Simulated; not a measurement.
# YIr2: a trial structure relaxed, part 2 of 2

Aim: relax YIr2 from this start, AlB2 type (P6/mmm, No. 191), and see where it ends.

DFT PBE, scalar-relativistic, plane waves, PAW.

### Step 4. Full relaxation (candidate A)

Input file input.yaml:

```yaml
crystal:
  lattice:
    - [4.273547283, 0.0, 0.0]
    - [-2.1367736415, 3.7010005114, 0.0]
    - [0.0, 0.0, 3.9301499903]
  atoms:
    - { symbol: "Y", position: [0.0, 0.0, 0.0] }
    - { symbol: Ir, position: [0.3333333333, 0.6666666667, 0.5] }
    - { symbol: Ir, position: [0.6666666667, 0.3333333333, 0.5] }
basis:
  ecutwfc: 420
kpoints:
  mp_grid: { grid: [12, 12, 12] }
hamiltonian:
  xc: pbe
scf:
  occupations: { method: gaussian, width: 0.1 }
output:
  forces: true
  stress: true
  eigenvalues: true
relax:
  adjacent_minimum: "off"
  f_tol: 0.01
  max_steps: 80
  cell: { stress_tol: 0.05 }
```

Launch:

```
> dft run input.yaml --threads 1 --pin off --max-ram 2560MiB --backend cpu --events-out ev --progress --plain --runs-dir out
```

Standard output:

```text
Warning: RAYON_NUM_THREADS=1 ignored (pool sized by the plan → 1); use --threads N
Engine: dft, x86_64-unknown-linux-gnu
Pseudopotentials: kind: paw
Pseudopotential: Y, paw, valence charge 11, recommended cutoff 420 eV (normal), Y.paw
Pseudopotential: Ir, paw, valence charge 17, recommended cutoff 420 eV (normal), Ir.paw
Functional definition: PBE
  parameter kappa = 0.804
  parameter beta = 0.06672455060314922
  exchange = pbe_x(kappa = kappa, mu = beta*pi^2/3)
  correlation = pbe_c(beta = beta)
Crystal: 3 atoms, lattice volume = 62.161 Å³
Basis set: ecut = 420 eV, 1207 PW (Γ), exchange–correlation on 60×60×54 points (8 copies of the dense FFT grid, shifted against one another)
Bands: 27, of which v1, the nominal top of the filled ones, is band 23 counted from 1 (22 counted from 0)
Symmetry: 24 space group operations
Space group: P6/mmm (ITA 191), of the structure as read, at distance tolerance 4.0e-5 Å
k-points: 133 of 1728
Non-local potential: Y, projectors of the file, l = 0: 3, l = 1: 2, l = 2: 2, l = 3: 1
Non-local potential: Ir, projectors of the file, l = 0: 3, l = 1: 2, l = 2: 2, l = 3: 1
PAW form: soft (Blöchl's): semilocal exchange-correlation on the pseudo side does not see the compensation charge
PAW one-centre angular grid: Y, 590 points (default); XC on 64 Gauss nodes
PAW one-centre angular grid: Ir, 590 points (default); XC on 64 Gauss nodes
Initial density: superposition of atomic densities (neutral atoms: chi_scale 0, normalization atom), corrected by the library's trained network
Initial wavefunctions: pseudopotential atomic-orbital guess
Functional: x = pbe(κ = 0.804, μ = 0.2195149727645171), c = pbe(β = 0.06672455060314922)
SCF iter   1: F=—  HF=-27720.958975 eV  |F-HF|=—  |Δ(HF+E_count)|=         —  Δρ=1.07e-2  dr2=6.17e-2  ethr=1.77e-3  ⟨swp⟩=5.0  Hψ=12857  notcnv=0
preconditioner: auto → Kerker (q_TF=auto, 2.585 Å⁻¹)  [metal: Δε(μ)=0.014 eV  Ē_g=9.300 eV  σ=0.100 eV  W_gap=0.08  n_scr=20 (ndim 8)  ℏωp=24.5 eV  f_vac=0.000  D(μ)=3.03/eV (n_scr^D=26)]
SCF iter   2: F=—  HF=-27720.946487 eV  |F-HF|=—  |Δ(HF+E_count)|=   1.25e-2  Δρ=5.16e-3  dr2=2.13e-2  ethr=1.37e-4  ⟨swp⟩=1.0  Hψ=4655  notcnv=0
SCF iter   3: F=—  HF=-27720.940163 eV  |F-HF|=—  |Δ(HF+E_count)|=   6.32e-3  Δρ=1.19e-3  dr2=1.63e-3  ethr=4.74e-5  ⟨swp⟩=2.3  Hψ=5261  notcnv=0
SCF iter   4: F=—  HF=-27720.939657 eV  |F-HF|=—  |Δ(HF+E_count)|=   5.06e-4  Δρ=3.88e-4  dr2=1.38e-4  ethr=3.63e-6  ⟨swp⟩=2.0  Hψ=4557  notcnv=0
SCF iter   5: F=—  HF=-27720.939624 eV  |F-HF|=—  |Δ(HF+E_count)|=   3.29e-5  Δρ=1.46e-4  dr2=9.84e-6  ethr=3.07e-7  ⟨swp⟩=2.0  Hψ=4984  notcnv=0
SCF iter   6: F=—  HF=-27720.939640 eV  |F-HF|=—  |Δ(HF+E_count)|=   1.57e-5  Δρ=2.99e-5  dr2=4.72e-7  ethr=2.19e-8  ⟨swp⟩=2.8  Hψ=6296  notcnv=0
SCF iter   7: F=-27720.939640 eV  HF=-27720.939640 eV  |F-HF|=6.45e-9  |Δ(HF+E_count)|=   8.94e-8  Δρ=5.71e-6  dr2=1.41e-8  ethr=2.22e-10  ⟨swp⟩=4.7  Hψ=12656  notcnv=0
SCF 1 converged in 7 iterations: F = -27720.939640 eV  dr2 = 1.41e-8
relax step   1: F+E_penalty+E_count = -27720.93963979 eV  Δ(F+E_penalty+E_count) = +0.000e0 eV  max|allowed force component| = 7.093e-17 eV/Å  Δτ_max = 0.0000 Å  P = -0.222 GPa  Ω = 62.161 Å³  (7 SCF iters, dr2 threshold 1.00e-7 eV, accepted)
Crystal: 3 atoms, lattice volume = 61.780 Å³
Basis set: ecut = 420 eV, 1195 PW (Γ), exchange–correlation on 60×60×54 points (8 copies of the dense FFT grid, shifted against one another)
Initial density: handed on by an earlier stage of this run
Initial wavefunctions: those handed on with the density
iter 1 solved again at ethr=2.21e-6 eV; its pass at ethr=3.10e-3 eV (dr2=9.94e-4 eV) is discarded
SCF iter   1: F=—  HF=-27720.940162 eV  |F-HF|=—  |Δ(HF+E_count)|=         —  Δρ=8.75e-4  dr2=8.09e-4  ethr=2.21e-6  ⟨swp⟩=2.5  Hψ=17908  notcnv=0
preconditioner: auto → Kerker (q_TF=auto, 2.588 Å⁻¹)  [metal: Δε(μ)=0.008 eV  Ē_g=9.298 eV  σ=0.100 eV  W_gap=0.05  n_scr=20 (ndim 8)  ℏωp=24.5 eV  f_vac=0.000  D(μ)=3.08/eV (n_scr^D=26)]
SCF iter   2: F=—  HF=-27720.940044 eV  |F-HF|=—  |Δ(HF+E_count)|=   1.18e-4  Δρ=3.92e-4  dr2=1.89e-4  ethr=1.80e-6  ⟨swp⟩=1.4  Hψ=3649  notcnv=0
SCF iter   3: F=—  HF=-27720.940006 eV  |F-HF|=—  |Δ(HF+E_count)|=   3.79e-5  Δρ=9.83e-5  dr2=1.48e-5  ethr=4.21e-7  ⟨swp⟩=1.9  Hψ=4080  notcnv=0
SCF iter   4: F=—  HF=-27720.940002 eV  |F-HF|=—  |Δ(HF+E_count)|=   4.43e-6  Δρ=2.62e-5  dr2=3.95e-7  ethr=3.29e-8  ⟨swp⟩=2.0  Hψ=4701  notcnv=0
iter 5 did not close the SCF: its close was put off for the readings that it lacked (scf_convergence_deferred on its scf_iter line)
SCF iter   5: F=-27720.940002 eV  HF=-27720.940002 eV  |F-HF|=1.98e-9  |Δ(HF+E_count)|=   1.06e-7  Δρ=5.75e-6  dr2=2.05e-8  ethr=8.77e-10  ⟨swp⟩=2.0  Hψ=5055  notcnv=0
SCF iter   6: F=-27720.940002 eV  HF=-27720.940002 eV  |F-HF|=3.17e-10  |Δ(HF+E_count)|=  2.55e-11  Δρ=1.43e-6  dr2=1.90e-9  ethr=4.56e-11  ⟨swp⟩=1.6  Hψ=10661  notcnv=0
SCF 2 converged in 6 iterations: F = -27720.940002 eV  dr2 = 1.90e-9
relax step   2: F+E_penalty+E_count = -27720.94000158 eV  Δ(F+E_penalty+E_count) = -3.618e-4 eV  max|allowed force component| = 9.869e-17 eV/Å  Δτ_max = 0.0000 Å  P = +0.324 GPa  Ω = 61.780 Å³  energy of the carried Pulay correction = +7.238e-5 eV  (6 SCF iters, dr2 threshold 3.00e-7 eV, accepted)
Crystal: 3 atoms, lattice volume = 61.956 Å³
iter 1 solved again at ethr=1.87e-7 eV; its pass at ethr=3.10e-3 eV (dr2=8.42e-5 eV) is discarded
SCF iter   1: F=—  HF=-27720.940091 eV  |F-HF|=—  |Δ(HF+E_count)|=         —  Δρ=2.97e-4  dr2=1.07e-4  ethr=1.87e-7  ⟨swp⟩=2.0  Hψ=16767  notcnv=0
preconditioner: auto → Kerker (q_TF=auto, 2.587 Å⁻¹)  [metal: Δε(μ)=0.013 eV  Ē_g=9.289 eV  σ=0.100 eV  W_gap=0.07  n_scr=20 (ndim 8)  ℏωp=24.5 eV  f_vac=0.000  D(μ)=3.10/eV (n_scr^D=26)]
SCF iter   2: F=—  HF=-27720.940084 eV  |F-HF|=—  |Δ(HF+E_count)|=   7.82e-6  Δρ=1.35e-4  dr2=2.62e-5  ethr=1.87e-7  ⟨swp⟩=1.6  Hψ=3732  notcnv=0
SCF iter   3: F=—  HF=-27720.940078 eV  |F-HF|=—  |Δ(HF+E_count)|=   5.49e-6  Δρ=3.28e-5  dr2=1.58e-6  ethr=5.83e-8  ⟨swp⟩=2.0  Hψ=4415  notcnv=0
iter 4 did not close the SCF: its close was put off for the readings that it lacked (scf_convergence_deferred on its scf_iter line)
SCF iter   4: F=-27720.940078 eV  HF=-27720.940078 eV  |F-HF|=1.56e-8  |Δ(HF+E_count)|=   4.74e-7  Δρ=8.30e-6  dr2=4.93e-8  ethr=3.50e-9  ⟨swp⟩=2.1  Hψ=4891  notcnv=0
iter 5 did not close the SCF: its close was put off for the readings that it lacked (scf_convergence_deferred on its scf_iter line)
SCF iter   5: F=-27720.940078 eV  HF=-27720.940078 eV  |F-HF|=9.13e-10  |Δ(HF+E_count)|=   7.06e-9  Δρ=1.75e-6  dr2=2.90e-9  ethr=1.10e-10  ⟨swp⟩=2.0  Hψ=4694  notcnv=0
SCF iter   6: F=-27720.940078 eV  HF=-27720.940078 eV  |F-HF|=3.71e-10  |Δ(HF+E_count)|=  2.04e-10  Δρ=5.84e-7  dr2=5.36e-10  ethr=6.44e-12  ⟨swp⟩=1.0  Hψ=9448  notcnv=0
SCF 3 converged in 6 iterations: F = -27720.940078 eV  dr2 = 5.36e-10
relax step   3: F+E_penalty+E_count = -27720.94007753 eV  Δ(F+E_penalty+E_count) = -7.596e-5 eV  max|allowed force component| = 1.388e-16 eV/Å  Δτ_max = 0.0000 Å  P = -0.112 GPa  Ω = 61.956 Å³  energy of the carried Pulay correction = +2.906e-5 eV  (6 SCF iters, dr2 threshold 3.00e-7 eV, accepted)
Crystal: 3 atoms, lattice volume = 61.934 Å³
iter 1 solved again at ethr=8.89e-9 eV; its pass at ethr=3.10e-3 eV (dr2=4.00e-6 eV) is discarded
SCF iter   1: F=—  HF=-27720.940102 eV  |F-HF|=—  |Δ(HF+E_count)|=         —  Δρ=5.86e-5  dr2=9.06e-7  ethr=8.89e-9  ⟨swp⟩=3.3  Hψ=18810  notcnv=0
preconditioner: auto → Kerker (q_TF=auto, 2.587 Å⁻¹)  [metal: Δε(μ)=0.014 eV  Ē_g=9.292 eV  σ=0.100 eV  W_gap=0.08  n_scr=20 (ndim 8)  ℏωp=24.5 eV  f_vac=0.000  D(μ)=3.09/eV (n_scr^D=26)]
SCF iter   2: F=—  HF=-27720.940110 eV  |F-HF|=—  |Δ(HF+E_count)|=   7.76e-6  Δρ=3.29e-5  dr2=2.99e-7  ethr=2.01e-9  ⟨swp⟩=1.0  Hψ=3591  notcnv=0
iter 3 did not close the SCF: its close was put off for the readings that it lacked (scf_convergence_deferred on its scf_iter line)
SCF iter   3: F=-27720.940110 eV  HF=-27720.940110 eV  |F-HF|=1.47e-9  |Δ(HF+E_count)|=   3.66e-8  Δρ=4.04e-6  dr2=1.07e-8  ethr=6.64e-10  ⟨swp⟩=2.5  Hψ=5147  notcnv=0
iter 4 did not close the SCF: its close was put off for the readings that it lacked (scf_convergence_deferred on its scf_iter line)
SCF iter   4: F=-27720.940110 eV  HF=-27720.940110 eV  |F-HF|=4.62e-10  |Δ(HF+E_count)|=   3.19e-9  Δρ=1.04e-6  dr2=1.28e-9  ethr=2.39e-11  ⟨swp⟩=2.5  Hψ=5292  notcnv=0
iter 5 did not close the SCF: its close was put off for the readings that it lacked (scf_convergence_deferred on its scf_iter line)
SCF iter   5: F=-27720.940110 eV  HF=-27720.940110 eV  |F-HF|=4.00e-11  |Δ(HF+E_count)|=  1.27e-10  Δρ=2.85e-7  dr2=1.12e-10  ethr=2.84e-12  ⟨swp⟩=2.0  Hψ=4482  notcnv=0
SCF iter   6: F=-27720.940110 eV  HF=-27720.940110 eV  |F-HF|=3.64e-12  |Δ(HF+E_count)|=  1.09e-11  Δρ=9.64e-8  dr2=6.26e-12  ethr=1.00e-12  ⟨swp⟩=1.0  Hψ=7719  notcnv=0
SCF 4 converged in 6 iterations: F = -27720.940110 eV  dr2 = 6.26e-12
relax step   4: F+E_penalty+E_count = -27720.94011014 eV  Δ(F+E_penalty+E_count) = -3.261e-5 eV  max|allowed force component| = 1.419e-16 eV/Å  Δτ_max = 0.0000 Å  P = -0.001 GPa  Ω = 61.934 Å³  energy of the carried Pulay correction = +3.752e-5 eV  (6 SCF iters, dr2 threshold 6.66e-8 eV, accepted)
Initial wavefunctions: pseudopotential atomic-orbital guess (no wavefunctions were taken with the density)
iter 1 solved again at ethr=1.93e-7 eV; its pass at ethr=3.10e-3 eV (dr2=8.68e-5 eV) is discarded
SCF iter   1: F=—  HF=-27720.940059 eV  |F-HF|=—  |Δ(HF+E_count)|=         —  Δρ=9.73e-6  dr2=8.82e-9  ethr=1.93e-7  ⟨swp⟩=3.0  Hψ=21990  notcnv=0
eigensolver tolerance schedule: the retry pair's looser diagonalisation over-reported the residual by 9837.11 of it (diagonalisation noise at 1.58 of the residual, at the tolerance the schedule requests for it); recorded, not acted on — ethr = c·dr2/N_el stays at c = 1.0e-1
SCF iter   2: F=—  HF=-27720.940067 eV  |F-HF|=—  |Δ(HF+E_count)|=   7.42e-6  Δρ=4.85e-6  dr2=2.27e-9  ethr=1.96e-11  ⟨swp⟩=2.7  Hψ=7053  notcnv=0
SCF iter   3: F=—  HF=-27720.940067 eV  |F-HF|=—  |Δ(HF+E_count)|=  9.57e-10  Δρ=6.80e-7  dr2=1.41e-10  ethr=5.04e-12  ⟨swp⟩=2.0  Hψ=6592  notcnv=0
iter 4 did not close the SCF: its close was put off for the readings that it lacked (scf_convergence_deferred on its scf_iter line)
SCF iter   4: F=-27720.940067 eV  HF=-27720.940067 eV  |F-HF|=3.64e-12  |Δ(HF+E_count)|=  3.64e-12  Δρ=2.54e-7  dr2=2.10e-11  ethr=1.00e-12  ⟨swp⟩=1.0  Hψ=3591  notcnv=0
iter 5 did not close the SCF: its close was put off for the readings that it lacked (scf_convergence_deferred on its scf_iter line)
SCF iter   5: F=-27720.940067 eV  HF=-27720.940067 eV  |F-HF|=3.64e-12  |Δ(HF+E_count)|=  1.46e-11  Δρ=2.81e-8  dr2=8.02e-13  ethr=1.00e-12  ⟨swp⟩=1.0  Hψ=3591  notcnv=0
iter 6 did not close the SCF: its close was put off for the readings that it lacked (scf_convergence_deferred on its scf_iter line)
SCF iter   6: F=-27720.940067 eV  HF=-27720.940067 eV  |F-HF|=2.55e-11  |Δ(HF+E_count)|=  3.64e-12  Δρ=9.08e-9  dr2=1.06e-13  ethr=1.00e-12  ⟨swp⟩=1.0  Hψ=3591  notcnv=0
iter 7 did not close the SCF: its close was put off for the readings that it lacked (scf_convergence_deferred on its scf_iter line)
SCF iter   7: F=-27720.940067 eV  HF=-27720.940067 eV  |F-HF|=3.64e-12  |Δ(HF+E_count)|=  2.18e-11  Δρ=1.84e-9  dr2=4.46e-15  ethr=1.00e-12  ⟨swp⟩=1.0  Hψ=3591  notcnv=0
SCF iter   8: F=-27720.940067 eV  HF=-27720.940067 eV  |F-HF|=7.28e-12  |Δ(HF+E_count)|=  1.09e-11  Δρ=3.78e-10  dr2=1.24e-16  ethr=1.00e-12  ⟨swp⟩=2.0  Hψ=9495  notcnv=0
SCF 5 converged in 8 iterations: F = -27720.940067 eV  dr2 = 1.24e-16
relax step   5: F+E_penalty+E_count = -27720.94006675 eV  Δ(F+E_penalty+E_count) = +4.339e-5 eV  max|allowed force component| = 1.419e-16 eV/Å  Δτ_max = 0.0000 Å  P = +0.000 GPa  Ω = 61.934 Å³  stress off target by 4.81e-3 GPa  SCF on the basis re-selected at this cell (its energy is not comparable with the rows above)  (8 SCF iters)
basis re-selected at this cell: Δ(F+E_penalty+E_count) = +4.339e-5 eV, ΔP = +0.001 GPa vs the last step (what re-selecting the basis moved, of the pressure what is left beyond the Pulay correction that the steps carried, after the strain that the cell walked since its last selection, with what the two solves' SCF thresholds leave and, on support functions, any second-order correction that the steps lacked; it is no measure of the basis error at this ecutwfc). This SCF's stress stands 4.81e-3 GPa from its target on what of the cell is left free (relax.cell.stress_tol is 5.00e-2 GPa) and its largest allowed force component is 1.42e-16 eV/Å (relax.f_tol is 1.00e-2 eV/Å): within both
SCF converged after 8 iterations
Free energy (F): -27720.940067 eV
Harris-Foulkes:  -27720.940067 eV  (|F-HF|=7.28e-12)
Internal energy: -27720.924602 eV  (E = F + TS)
E sigma→0 (E₀):  -27720.932335 eV
Entropy (-TS):   -0.015464 eV (-5.155 meV/atom)
Fermi energy:    15.937095 eV
--- Per-component energies (eV) ---
  E_band       = -511.889531
  E_kinetic    = 1547.247389
  E_local      = -3991.151166  (includes V_loc(G=0)·N_el)
  E_nonlocal   = 198.077117
  E_hartree    = 1524.915516
  E_xc         = -708.159414
  E_vxc        = -797.641814  (∫ρ·V_xc dr)
  E_paw        = -21272.826127  (= ΣΔE_a)
  E_vpaw       = -518.252226  (= ΣTr[D̂ρ^β])
  E_aug_tail   = 0.000136  (compensation charges beyond the density's cutoff)
  E_ewald      = -5019.028054
  E_smearing   = -0.015464  (= −TS)
  E_closure    = 0.000000  (closes the sum)
  Σ components = -27720.940067   (vs F -27720.940067, Δ=0.00e0)
--- Forces (eV/Å), atoms counted from 1 ---
  atom   1  Y      0.00000000    -0.00000000     0.00000000
  atom   2  Ir     0.00000000    -0.00000000     0.00000000
  atom   3  Ir    -0.00000000     0.00000000     0.00000000
  max |Σ_I F_I| component: 2.78e-17 eV/Å
--- Stress (GPa, compression-positive) ---
       -0.001863       0.000000       0.000000
        0.000000      -0.001863       0.000000
        0.000000       0.000000       0.004813
  P = ⅓ Tr σ = 0.0004 GPa (0.004 kbar)
--- Band table (eV; the first three rows and the last of 133) ---
  k-point 0: bands = ["-75.8857", "-75.7695", "-33.1888", "-33.1888", "-32.5834", "-32.4882", "-32.4882", "-32.4136", "-26.2696", "-6.2526", "-6.2526", "-6.1751", "8.3857", "11.5622", "12.8790", "12.8790", "13.1726", "13.1726", "13.1991", "13.1991", "14.7864", "14.9477", "14.9477", "17.5592", "17.5592", "18.3981", "20.3161"]
  k-point 1: bands = ["-75.8857", "-75.7695", "-33.1887", "-33.1887", "-32.5839", "-32.4881", "-32.4881", "-32.4139", "-26.2688", "-6.2519", "-6.2519", "-6.1867", "8.4601", "11.6182", "12.7842", "12.7842", "13.1412", "13.1412", "13.2064", "13.2064", "14.8553", "14.9970", "14.9970", "17.7089", "17.7089", "18.3928", "19.9695"]
  k-point 2: bands = ["-75.8857", "-75.7695", "-33.1887", "-33.1887", "-32.5851", "-32.4881", "-32.4881", "-32.4146", "-26.2669", "-6.2500", "-6.2500", "-6.2184", "8.6706", "11.7847", "12.5844", "12.5844", "12.9982", "12.9982", "13.2518", "13.2518", "15.0527", "15.1159", "15.1159", "18.1132", "18.1231", "18.1231", "19.4750"]
  k-point 132: bands = ["-75.8277", "-75.8277", "-33.2701", "-32.8420", "-32.8420", "-32.5035", "-32.5035", "-32.4010", "-26.2574", "-6.3113", "-6.2943", "-6.2943", "10.7359", "11.5027", "11.6219", "11.6219", "13.2997", "13.2997", "14.3966", "14.3966", "15.3324", "15.3324", "16.3718", "17.0947", "17.0947", "17.4081", "18.1993"]
--- Relaxed structure (4 steps of the walk, 4 accepted, 1 SCFs on fresh bases) ---
  F+E_penalty+E_count = -27720.94006675 eV   max|allowed force component| = 1.419e-16 eV/Å   (the final SCF, on the basis selected at the relaxed cell)
  cell:  # Å, volume = 61.9338 Å³
    - [4.276112497486422, 0.0, 0.0]
    - [-2.138056248743211, 3.703222052263363, 0.0]
    - [0.0, 0.0, 3.9110984743215997]
  atoms:
    - { symbol: Y, position: [1.60725249111927e-35, 8.673014853089011e-36, 0.0] }
    - { symbol: Ir, position: [0.33333333333333337, 0.6666666666666667, 0.49999999999999994] }
    - { symbol: Ir, position: [0.6666666666666665, 0.33333333333333337, 0.49999999999999994] }
```

It took 26 s on 1 thread of Intel Xeon 6975P-C (Granite Rapids), shared host; peak memory 0.5 GiB.

The steps of the relaxation:

```csv
step,energy from step 1 (eV/cell),largest force component (eV/Å),pressure (GPa),volume (Å³)
1,0.0000,0.0000,-0.22,62.16
2,-0.0004,0.0000,0.32,61.78
3,-0.0004,0.0000,-0.11,61.96
4,-0.0005,0.0000,0.00,61.93
5,-0.0004,0.0000,0.00,61.93
```

Step 1 is the start. Step 5 repeats the geometry before it on a plane-wave basis chosen anew for that cell, so its energy need not be comparable with the rows above.

|  | before | after | change |
| --- | --- | --- | --- |
| a (Å) | 4.274 | 4.276 | +0.1 % |
| b (Å) | 4.274 | 4.276 | +0.1 % |
| c (Å) | 3.930 | 3.911 | -0.5 % |
| volume (Å³/atom) | 20.72 | 20.64 | -0.4 % |
| shortest distance (Å) | 2.467 | 2.469 | +0.1 % |
| space group (0.01 Å) | P6/mmm | P6/mmm | same |

Forces and stress were held to the start's 24 operations: a distortion of lower symmetry was not tested.

### Step 5. Variant: hubbard.sites [{species: Y, l: d, u_eff: 2.0}], hubbard.double_counting amf, chi_scale 0.0

Input file input.yaml:

```yaml
crystal:
  lattice:
    - [4.2761124975, 0.0, 0.0]
    - [-2.1380562487, 3.7032220523, 0.0]
    - [0.0, 0.0, 3.9110984743]
  atoms:
    - { symbol: "Y", position: [0.0, 0.0, 0.0] }
    - { symbol: Ir, position: [0.3333333333, 0.6666666667, 0.5] }
    - { symbol: Ir, position: [0.6666666667, 0.3333333333, 0.5] }
basis:
  ecutwfc: 420
kpoints:
  mp_grid: { grid: [12, 12, 12] }
hamiltonian:
  xc: pbe
  hubbard: { sites: [{ species: "Y", l: d, u_eff: 2.0 }], double_counting: amf }
scf:
  occupations: { method: gaussian, width: 0.1 }
  initial_density: { chi_scale: 0.0 }
output:
  forces: true
  eigenvalues: true
  stress: true
```

Launch:

```
> dft run input.yaml --threads 1 --pin off --max-ram 2560MiB --backend cpu --events-out ev --progress --plain --runs-dir out
```

Standard output, cut to the lines that bear on the results:

```text
Warning: RAYON_NUM_THREADS=1 ignored (pool sized by the plan → 1); use --threads N
Y: projections on atomic orbitals take those of the free atom [Ar 3d10] 4s2 4p6 4d1 5s2, of charge +0.00 (hamiltonian.pseudopotentials.projection_atoms); the dataset's partial waves leave at most 3.7e-6 of an orbital's norm unspanned inside its sphere
Ir: projections on atomic orbitals take those of the free atom [Kr 4d10 4f14] 5s2 5p6 5d7 6s2, of charge +0.00 (hamiltonian.pseudopotentials.projection_atoms); the dataset's partial waves leave at most 8.4e-5 of an orbital's norm unspanned inside its sphere
[...]
Pseudopotentials: kind: paw
Pseudopotential: Y, paw, valence charge 11, recommended cutoff 420 eV (normal), Y.paw
Pseudopotential: Ir, paw, valence charge 17, recommended cutoff 420 eV (normal), Ir.paw
Functional definition: PBE
[...]
Crystal: 3 atoms, lattice volume = 61.934 Å³
[...]
SCF iter   8: F=-27720.959472 eV  HF=-27720.959472 eV  |F-HF|=1.90e-9  |Δ(HF+E_count)|=   3.69e-8  Δρ=6.93e-6  dr2=2.80e-8  ethr=2.22e-10  ⟨swp⟩=3.2  Hψ=13303  notcnv=0
[...]
SCF converged after 8 iterations
Free energy (F): -27720.959472 eV
[...]
E sigma→0 (E₀):  -27720.951718 eV
Entropy (-TS):   -0.015508 eV (-5.169 meV/atom)
Fermi energy:    15.936938 eV
[...]
DFT+U double counting: amf (around mean field; hamiltonian.hubbard.double_counting)
--- Forces (eV/Å), atoms counted from 1 ---
  atom   1  Y     -0.00000000     0.00000000     0.00000000
  atom   2  Ir    -0.00000000     0.00000000     0.00000000
  atom   3  Ir     0.00000000    -0.00000000     0.00000000
[...]
--- Stress (GPa, compression-positive) ---
       -0.057064       0.000000      -0.000000
        0.000000      -0.057064       0.000000
       -0.000000       0.000000       0.050268
  P = ⅓ Tr σ = -0.0213 GPa (-0.213 kbar)
--- Band table (eV; the first three rows and the last of 133) ---
[... band rows left out ...]
[...]
Occupation matrices written to <dir>
```

Run time: 8.6 s. Hardware: 1 thread of Intel Xeon 6975P-C (Granite Rapids), shared host; peak memory 0.63 GiB.

| run | ending | energy change | pressure (GPa) | gap (eV) | force (eV/Å) | cycles | time |
| --- | --- | --- | --- | --- | --- | --- | --- |
| step 4 | converged | 0 | 0.0 | 0.00 | 0.00 | - | 26 s |
| variant | converged | -6.5 meV/atom (U changed: no physical gain or loss) | 0.0 | 0.00 | 0.00 | 8 | 8.6 s |

Changing the Hubbard U and start moves the energy by -6.5 meV/atom. The U term adds an energy of its own, so the shift says nothing about which run is better.

### Step 6. Ranking

The summary covers parts 1 to 2.

Formation energies count from the elements, computed with the same settings in runs not shown here.

Rows marked E are candidates relaxed earlier by the same steps.

| candidate | start | space group at the end | atoms | volume (Å³/atom) | energy above the lowest (meV/atom) | gap on the mesh (eV) | formation energy (eV/atom) |
| --- | --- | --- | --- | --- | --- | --- | --- |
| A | AlB2 type (P6/mmm, No. 191) | P6/mmm | 3 | 20.64 | 0.0 | 0.00 | -0.546 |
| E1 | Cu2Sb type (P4/nmm, No. 129) | P4/nmm | 6 | 19.23 | 186.8 | 0.00 | -0.359 |

What this shows: A (P6/mmm) is lowest, 187 meV/atom under E1. Other structures, not tried here, may lie lower. With -0.55 eV/atom the lowest lies under the elements, which doesn't yet make it stable against other compounds of them. Spin-orbit coupling is left out for Ir.
